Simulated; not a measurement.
# BaPb: the cost of one run

Program: an electronic-structure code. Level of theory: reference: DFT r2SCAN, plane waves, PAW, scalar-relativistic, no spin polarisation. These are calculated values, not measurements.

## 1. The starting structure

Symmetry: Fm-3m, No. 225, cubic system. Conventional cell: a = 6.686 Å, b = 6.686 Å, c = 6.686 Å, α = 90.00°, β = 90.00°, γ = 90.00°. Pb (site symmetry m-3m) has 6 Ba at 3.34 Å as nearest neighbours. Around Ba (site symmetry m-3m) lie 6 Pb at 3.34 Å.

Coordinates:

```cif
data_structure
_symmetry_space_group_name_H-M 'Fm-3m'
_symmetry_Int_Tables_number 225
_cell_length_a 6.6858
_cell_length_b 6.6858
_cell_length_c 6.6858
_cell_angle_alpha 90.000
_cell_angle_beta 90.000
_cell_angle_gamma 90.000
_cell_volume 298.85
loop_
_atom_site_label
_atom_site_type_symbol
_atom_site_symmetry_multiplicity
_atom_site_Wyckoff_symbol
_atom_site_fract_x
_atom_site_fract_y
_atom_site_fract_z
_atom_site_occupancy
Pb1 Pb 4 a 0.00000 0.00000 0.00000 1
Ba1 Ba 4 b 0.50000 0.00000 0.00000 1
```

## 2. Reference

The input, input.yaml:

```yaml
crystal:
  lattice:
    - [0.0, 3.342883, 3.342883]
    - [3.342883, 0.0, 3.342883]
    - [3.342883, 3.342883, 0.0]
  atoms:
    - { symbol: Pb, position: [0.0, 0.0, 0.0] }
    - { symbol: Ba, position: [0.5, 0.5, 0.5] }
  symmetry: { tolerance: 0.0003 }
kpoints:
  mp_grid: { grid: [5, 5, 5], shift: [0, 0, 0] }
magnetization:
  spin_polarized: false
scf:
  occupations: { method: gaussian, width: 0.122 }
hamiltonian:
  pseudopotentials: { kind: paw }
  xc: r2scan
basis:
  ecutwfc: 500
output:
  forces: true
  stress: true
  eigenvalues: true
  write_density: true
  write_potential: true
  elf: true
  volumetric_format: npy
```

Run with:

```
> dft run input.yaml --threads 1 --pin off --max-ram 2560MiB --backend cpu --events-out ev --progress --plain --runs-dir out
```

What time and memory should one allow on 1 thread of Arm Neoverse V2, shared host?

About 4.3 s, with a peak of 0.5 GiB.
